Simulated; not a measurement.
# Cl3HOSi: molecular dynamics

Purpose: to follow the molecule's vibrations and see whether its bonds hold. The start is relaxed first. Runs: 250 steps of 0.5 fs at constant energy, with velocities drawn for 700 K; 250 steps of 0.25 fs at constant energy, with velocities drawn for 200 K. SMILES of the start: O[Si](Cl)(Cl)Cl.

Program: an electronic-structure code. Level of theory: RKS revPBE-D4/STO-3G. These are calculated values, not measurements.

## Step 1: The starting structure

Bond lengths: Si1–O2 1.680 Å, O2–H3 1.010 Å, Si1–Cl4 2.130 Å, Si1–Cl5 2.128 Å, Si1–Cl6 2.128 Å. Angles: Si1–O2–H3 109.5°, O2–Si1–Cl4 109.4°, O2–Si1–Cl5 109.5°, O2–Si1–Cl6 109.5°, Cl4–Si1–Cl5 109.5°, Cl4–Si1–Cl6 109.5°, Cl5–Si1–Cl6 109.5°.

Structure file:

```xyz
6

Si    0.0000    0.0000    0.0000
O     0.0000    0.0000    1.6800
H    -0.9095   -0.2814    2.0171
Cl    2.0086    0.0000   -0.7093
Cl   -1.0032    1.7381   -0.7093
Cl   -1.0032   -1.7381   -0.7093
```

## Step 2: Relaxing the start

input.yaml reads:

```yaml
crystal:
  periodic: [false, false, false]
  atoms:
    - { symbol: Si, position_ang: [0.0, 0.0, 0.0] }
    - { symbol: O, position_ang: [0.0, 0.0, 1.68] }
    - { symbol: H, position_ang: [-0.9095, -0.2814, 2.0171] }
    - { symbol: Cl, position_ang: [2.0086, 0.0, -0.7093] }
    - { symbol: Cl, position_ang: [-1.0032, 1.7381, -0.7093] }
    - { symbol: Cl, position_ang: [-1.0032, -1.7381, -0.7093] }
basis:
  gaussian: { orbitals: STO-3G }
hamiltonian:
  xc: revpbe
  dispersion: d4
relax:
  f_tol: 0.02
  max_steps: 40
```

On the command line:

```console
> dft run input.yaml --threads 1 --pin off --max-ram 2048MiB --backend cpu --events-out ev --progress --plain --runs-dir out
```

What it wrote, cut to the lines that bear on the results:

```text
Warning: RAYON_NUM_THREADS=1 ignored (pool sized by the plan → 1); use --threads N
[...]
Functional definition: revPBE
[...]
533 factors; integrals over basis functions are off by at most 1.1e-5 eV
[...]
mean field -46975.13200861 eV, -1726.3042604285 hartree, gradient 2.8e-5 eV, S^2 0.000000; 0 other end points of the search recorded, 0 dependent functions left out
[...]
reference -46975.13203411 eV, -1726.3042613654 hartree; 37, 37 occupied and 5, 5 virtual orbitals, 533 factors
relax step   1: F+E_penalty+E_count = -46975.72615225 eV  Δ(F+E_penalty+E_count) = +0.000e0 eV  max|allowed force component| = 1.526e0 eV/Å  Δτ_max = 0.0000 Å  (22 SCF iters, accepted)
[...]
relax step   5: F+E_penalty+E_count = -46975.80121178 eV  Δ(F+E_penalty+E_count) = -2.128e-4 eV  max|allowed force component| = 8.495e-2 eV/Å  Δτ_max = 0.0254 Å  (25 SCF iters, accepted)
[...]
relax step   6: F+E_penalty+E_count = -46975.80147939 eV  Δ(F+E_penalty+E_count) = -2.676e-4 eV  max|allowed force component| = 5.668e-3 eV/Å  Δτ_max = 0.0087 Å  (20 SCF iters, accepted)
533 factors; integrals over basis functions are off by at most 1.1e-5 eV
mean field -46975.20412776 eV, -1726.3069107583 hartree, gradient 2.7e-5 eV, S^2 0.000000; 1 other end points of the search recorded, 0 dependent functions left out
[...]
reference -46975.20415288 eV, -1726.3069116813 hartree; 37, 37 occupied and 5, 5 virtual orbitals, 533 factors
Total energy: -46975.80150451 eV, -1726.3288639488 hartree
Atom 0 at    -0.017438    -0.035638     0.002407 Å, force    -0.003852     0.000035    -0.000963 eV/Å
Atom 1 at     0.084922    -0.092173     1.698160 Å, force    -0.001163    -0.000115    -0.005668 eV/Å
Atom 2 at    -0.898058    -0.120598     2.022800 Å, force     0.000371     0.000700     0.001721 eV/Å
Atom 3 at     1.980908     0.011485    -0.642758 Å, force    -0.000288    -0.000439     0.000749 eV/Å
Atom 4 at    -1.049197     1.680336    -0.698420 Å, force     0.002089    -0.003230     0.002376 eV/Å
Atom 5 at    -1.008438    -1.724812    -0.812990 Å, force     0.002843     0.003050     0.001784 eV/Å
Dipole moment:    -0.225698    -0.022503     0.535979 e Å
```

Run time: 14 s. Hardware: 1 thread of Arm Neoverse V1, shared host; peak memory 0.12 GiB.

Relaxation path:

```tsv
step	energy from step 1 (eV)	largest force component (eV/Å)
1	0.0000	1.5256
2	-0.0631	0.3106
3	-0.0695	0.1824
4	-0.0748	0.1051
5	-0.0751	0.0850
6	-0.0753	0.0057
```

Step 1 is the start.

After: Bond lengths: Si1–O2 1.700 Å, O2–H3 1.036 Å, Si1–Cl4 2.100 Å, Si1–Cl5 2.121 Å, Si1–Cl6 2.121 Å. Angles: Si1–O2–H3 104.9°, O2–Si1–Cl4 104.5°, O2–Si1–Cl5 112.7°, O2–Si1–Cl6 112.7°, Cl4–Si1–Cl5 110.1°, Cl4–Si1–Cl6 110.1°, Cl5–Si1–Cl6 106.9°.

## Step 3: Run 1

250 steps of 0.5 fs at constant energy, with velocities drawn for 700 K, from the relaxed start.

input.yaml reads:

```yaml
crystal:
  periodic: [false, false, false]
  atoms:
    - { symbol: Si, position_ang: [-0.017438, -0.035638, 0.002407] }
    - { symbol: O, position_ang: [0.084922, -0.092173, 1.69816] }
    - { symbol: H, position_ang: [-0.898058, -0.120598, 2.0228] }
    - { symbol: Cl, position_ang: [1.980908, 0.011485, -0.642758] }
    - { symbol: Cl, position_ang: [-1.049197, 1.680336, -0.69842] }
    - { symbol: Cl, position_ang: [-1.008438, -1.724812, -0.81299] }
basis:
  gaussian: { orbitals: STO-3G }
hamiltonian:
  xc: revpbe
  dispersion: d4
md:
  timestep: 0.5
  n_steps: 250
  ensemble: nve
  temperature: 700.0
  initial_velocities: maxwell_boltzmann
  seed: 631031
```

On the command line:

```console
> dft run input.yaml --threads 1 --pin off --max-ram 2048MiB --backend cpu --events-out ev --progress --plain --runs-dir out
```

What it wrote, cut to the lines that bear on the results:

```text
Warning: RAYON_NUM_THREADS=1 ignored (pool sized by the plan → 1); use --threads N
[...]
Functional definition: revPBE
[...]
533 factors; integrals over basis functions are off by at most 9.4e-6 eV
[...]
mean field -46975.20409028 eV, -1726.3069093807 hartree, gradient 5.7e-5 eV, S^2 0.000000; 0 other end points of the search recorded, 0 dependent functions left out
[...]
reference -46975.20411536 eV, -1726.3069103024 hartree; 37, 37 occupied and 5, 5 virtual orbitals, 533 factors
md step     0: t =     0.00 fs  T =   700.0 K  F+E_penalty+E_count = -46975.80144184 eV  E_kin = 0.361928 eV  conserved = -46975.43951385 eV  (21 SCF iters)
[...]
md step    18: t =     9.00 fs  T =   293.7 K  F+E_penalty+E_count = -46975.59106119 eV  E_kin = 0.151866 eV  conserved = -46975.43919558 eV  (25 SCF iters, 3 dispersion substeps)
[...]
md step    36: t =    18.00 fs  T =   448.3 K  F+E_penalty+E_count = -46975.67101325 eV  E_kin = 0.231788 eV  conserved = -46975.43922500 eV  (25 SCF iters, 3 dispersion substeps)
[...]
md step    54: t =    27.00 fs  T =   357.9 K  F+E_penalty+E_count = -46975.62408408 eV  E_kin = 0.185065 eV  conserved = -46975.43901956 eV  (24 SCF iters, 3 dispersion substeps)
[...]
md step    70: t =    35.00 fs  T =   262.0 K  F+E_penalty+E_count = -46975.57388612 eV  E_kin = 0.135468 eV  conserved = -46975.43841850 eV  (20 SCF iters, 3 dispersion substeps)
md step    71: t =    35.50 fs  T =   277.5 K  F+E_penalty+E_count = -46975.58211021 eV  E_kin = 0.143470 eV  conserved = -46975.43864041 eV  (20 SCF iters, 3 dispersion substeps)
```

## Step 4: More of the same log: dynamics from the start

Output, continued, cut to the lines that bear on the results:

```text
md step    72: t =    36.00 fs  T =   302.0 K  F+E_penalty+E_count = -46975.59515860 eV  E_kin = 0.156161 eV  conserved = -46975.43899712 eV  (26 SCF iters, 3 dispersion substeps)
[...]
md step    94: t =    47.00 fs  T =   190.8 K  F+E_penalty+E_count = -46975.53763970 eV  E_kin = 0.098645 eV  conserved = -46975.43899499 eV  (25 SCF iters, 3 dispersion substeps)
[...]
md step   116: t =    58.00 fs  T =   341.7 K  F+E_penalty+E_count = -46975.61530953 eV  E_kin = 0.176662 eV  conserved = -46975.43864796 eV  (24 SCF iters, 3 dispersion substeps)
[...]
md step   138: t =    69.00 fs  T =   237.7 K  F+E_penalty+E_count = -46975.56187399 eV  E_kin = 0.122877 eV  conserved = -46975.43899675 eV  (20 SCF iters, 3 dispersion substeps)
[...]
md step   160: t =    80.00 fs  T =   506.6 K  F+E_penalty+E_count = -46975.70104872 eV  E_kin = 0.261942 eV  conserved = -46975.43910624 eV  (25 SCF iters, 3 dispersion substeps)
md step   161: t =    80.50 fs  T =   481.8 K  F+E_penalty+E_count = -46975.68790952 eV  E_kin = 0.249126 eV  conserved = -46975.43878339 eV  (26 SCF iters, 3 dispersion substeps)
md step   162: t =    81.00 fs  T =   461.5 K  F+E_penalty+E_count = -46975.67717988 eV  E_kin = 0.238631 eV  conserved = -46975.43854839 eV  (19 SCF iters, 3 dispersion substeps)
```

## Step 5: The log goes on: dynamics from the start

Output, continued, cut to the lines that bear on the results:

```text
md step   163: t =    81.50 fs  T =   452.4 K  F+E_penalty+E_count = -46975.67244925 eV  E_kin = 0.233909 eV  conserved = -46975.43854012 eV  (19 SCF iters, 3 dispersion substeps)
[...]
md step   182: t =    91.00 fs  T =   198.8 K  F+E_penalty+E_count = -46975.54119060 eV  E_kin = 0.102789 eV  conserved = -46975.43840201 eV  (19 SCF iters, 3 dispersion substeps)
[...]
md step   201: t =   100.50 fs  T =   498.8 K  F+E_penalty+E_count = -46975.69673051 eV  E_kin = 0.257916 eV  conserved = -46975.43881448 eV  (19 SCF iters, 3 dispersion substeps)
[...]
md step   220: t =   110.00 fs  T =   427.7 K  F+E_penalty+E_count = -46975.65997037 eV  E_kin = 0.221118 eV  conserved = -46975.43885246 eV  (20 SCF iters, 3 dispersion substeps)
[...]
md step   249: t =   124.50 fs  T =   263.5 K  F+E_penalty+E_count = -46975.57519722 eV  E_kin = 0.136241 eV  conserved = -46975.43895645 eV  (26 SCF iters, 3 dispersion substeps)
[...]
md step   250: t =   125.00 fs  T =   278.8 K  F+E_penalty+E_count = -46975.58331763 eV  E_kin = 0.144155 eV  conserved = -46975.43916275 eV  (23 SCF iters, 3 dispersion substeps)
Total energy: -46975.58334281 eV, -1726.3208466543 hartree
Atom 0 at    -0.060180    -0.061324    -0.044731 Å, force     0.627221     1.092768     2.188851 eV/Å
Atom 1 at     0.039074    -0.124076     1.752438 Å, force    -0.403002     0.067205    -1.840288 eV/Å
Atom 2 at    -0.958309    -0.249200     2.068532 Å, force     0.450797     0.069077    -0.436750 eV/Å
Atom 3 at     1.989299     0.017931    -0.661880 Å, force    -0.745207    -0.052232     0.183201 eV/Å
Atom 4 at    -1.028764     1.782778    -0.701357 Å, force     0.338260    -1.024248     0.197542 eV/Å
Atom 5 at    -0.980995    -1.795295    -0.779382 Å, force    -0.268069    -0.152571    -0.292555 eV/Å
Dipole moment:    -0.287222    -0.112386     0.439865 e Å
```

It took 7.5 min on 1 thread of Arm Neoverse V1, shared host; peak memory 0.092 GiB.

## Step 6: The trajectory

One step in 13; energies are changes from step 0:

```tsv
time (fs)	T (K)	potential energy change (meV/atom)	total energy change (meV/atom)
0.0	700	0.0	0.00
6.5	351	30.2	0.16
13.0	286	35.8	0.12
19.5	468	20.0	0.06
26.0	353	30.1	0.17
32.5	310	33.6	0.03
39.0	311	33.7	0.15
45.5	247	39.1	0.08
52.0	234	40.3	0.08
58.5	335	31.6	0.15
65.0	236	40.0	0.03
71.5	295	35.1	0.16
78.0	510	16.4	0.07
84.5	402	25.7	0.08
91.0	199	43.4	0.19
97.5	496	17.6	0.02
104.0	366	29.0	0.16
110.5	471	19.8	0.05
117.0	473	19.6	0.07
123.5	235	40.3	0.16
125.0	279	36.4	0.06
```

time (fs), T (K) and a bar:
```
      0.0        700 ##############################
      5.5        446 #################
     11.0        237 ######
     16.5        372 #############
     21.5        430 ################
     27.0        358 ############
     32.5        310 ##########
     38.0        331 ###########
     43.5        310 ##########
     49.0        114 
     54.5        340 ############
     60.0        351 ############
     65.0        236 ######
     70.5        288 #########
     76.0        449 #################
     81.5        452 #################
     87.0        293 #########
     92.5        267 ########
     98.0        514 ####################
    103.5        401 ###############
    108.5        348 ############
    114.0        523 #####################
    119.5        360 #############
    125.0        279 ########
```

Maxima of the velocity power spectrum (cm⁻¹, relative height; resolution about 530 cm⁻¹): 800 (100), 3600 (22).

## Step 7: Frames from the trajectory

Extended XYZ, with forces in eV/Å:

```xyz
6
time_fs=15.5 T=366 dE=0.1736
Si   -0.011   -0.079   -0.025    1.212    1.542    2.157
O     0.119   -0.087    1.720    0.833   -0.014   -1.636
H    -0.857   -0.159    1.990   -1.122   -0.086    0.534
Cl    1.993    0.030   -0.623    0.127   -0.095   -0.164
Cl   -1.058    1.610   -0.710   -0.151    0.492   -0.119
Cl   -1.034   -1.641   -0.808   -0.899   -1.839   -0.773
6
time_fs=31.0 T=270 dE=0.2232
Si    0.051   -0.030    0.047   -1.601   -0.754   -2.321
O     0.135   -0.094    1.668   -0.595   -0.216    2.934
H    -0.813   -0.199    2.125    1.063    0.147   -0.928
Cl    2.016    0.044   -0.613    0.480   -0.030   -0.108
Cl   -1.073    1.570   -0.728   -0.002    0.683    0.005
Cl   -1.099   -1.648   -0.838    0.654    0.170    0.416
6
time_fs=47.0 T=191 dE=0.2638
Si    0.031   -0.031    0.013    0.519   -0.857    1.059
O     0.185   -0.111    1.795   -1.441    0.007   -2.200
H    -0.859   -0.202    1.965    0.690    0.030    0.567
Cl    2.062    0.055   -0.610   -0.544   -0.074   -0.012
Cl   -1.092    1.575   -0.747    0.036    0.579    0.087
Cl   -1.132   -1.656   -0.849    0.739    0.316    0.499
6
time_fs=62.5 T=241 dE=0.2381
Si    0.012   -0.088    0.038   -0.027    1.143   -0.765
O     0.169   -0.121    1.702    2.078    0.141   -0.445
H    -0.679   -0.200    2.216   -1.755   -0.161    0.336
Cl    2.076    0.060   -0.605   -1.149   -0.218    0.302
Cl   -1.103    1.612   -0.757    0.636   -0.458    0.506
Cl   -1.117   -1.649   -0.829    0.217   -0.447    0.067
6
time_fs=78.0 T=510 dE=0.0984
Si    0.005   -0.067   -0.013    0.397    0.832   -0.420
O     0.188   -0.133    1.668   -1.587   -0.143    0.485
H    -0.831   -0.240    1.955    1.050    0.085    0.224
Cl    2.023    0.053   -0.586   -0.014   -0.092   -0.295
Cl   -1.079    1.628   -0.738    0.238   -0.084    0.191
Cl   -1.087   -1.666   -0.803   -0.084   -0.598   -0.184
6
time_fs=94.0 T=300 dE=0.2074
Si    0.003   -0.001   -0.072   -1.044   -1.733    2.630
O     0.150   -0.144    1.665   -0.673    0.098   -0.470
H    -0.811   -0.289    2.088    0.763    0.193   -0.886
Cl    1.974    0.039   -0.585    1.353    0.066   -0.651
Cl   -1.042    1.647   -0.710   -0.615    1.167   -0.507
Cl   -1.057   -1.718   -0.787    0.217    0.209   -0.116
6
time_fs=109.5 T=388 dE=0.1625
Si   -0.046   -0.036   -0.004    0.732    0.281   -2.869
O     0.096   -0.135    1.609    1.203    0.129    1.841
H    -0.839   -0.262    1.937   -1.436   -0.223    1.027
Cl    1.993    0.029   -0.622   -0.522   -0.014    0.006
Cl   -1.036    1.722   -0.706    0.059   -0.323    0.085
Cl   -1.018   -1.760   -0.779   -0.037    0.151   -0.090
6
time_fs=125.0 T=279 dE=0.2181
Si   -0.060   -0.061   -0.045    0.627    1.093    2.189
O     0.039   -0.124    1.752   -0.403    0.067   -1.840
H    -0.958   -0.249    2.068    0.451    0.069   -0.437
Cl    1.989    0.018   -0.662   -0.745   -0.052    0.183
Cl   -1.029    1.783   -0.701    0.338   -1.024    0.198
Cl   -0.981   -1.795   -0.779   -0.268   -0.153   -0.293
```

On run 1: The temperature starts at 700 K and averages 372 K in the second half, where it ranges from 174 to 542 K. About half is expected from a start at a minimum: kinetic energy passes into potential energy until both shares match. The total energy strays from its start by at most 0.19 meV/atom, 0.6 % of the mean kinetic energy, which is good for a step of 0.5 fs. The bonds all hold.

(Part 1 of 2 ends here.)
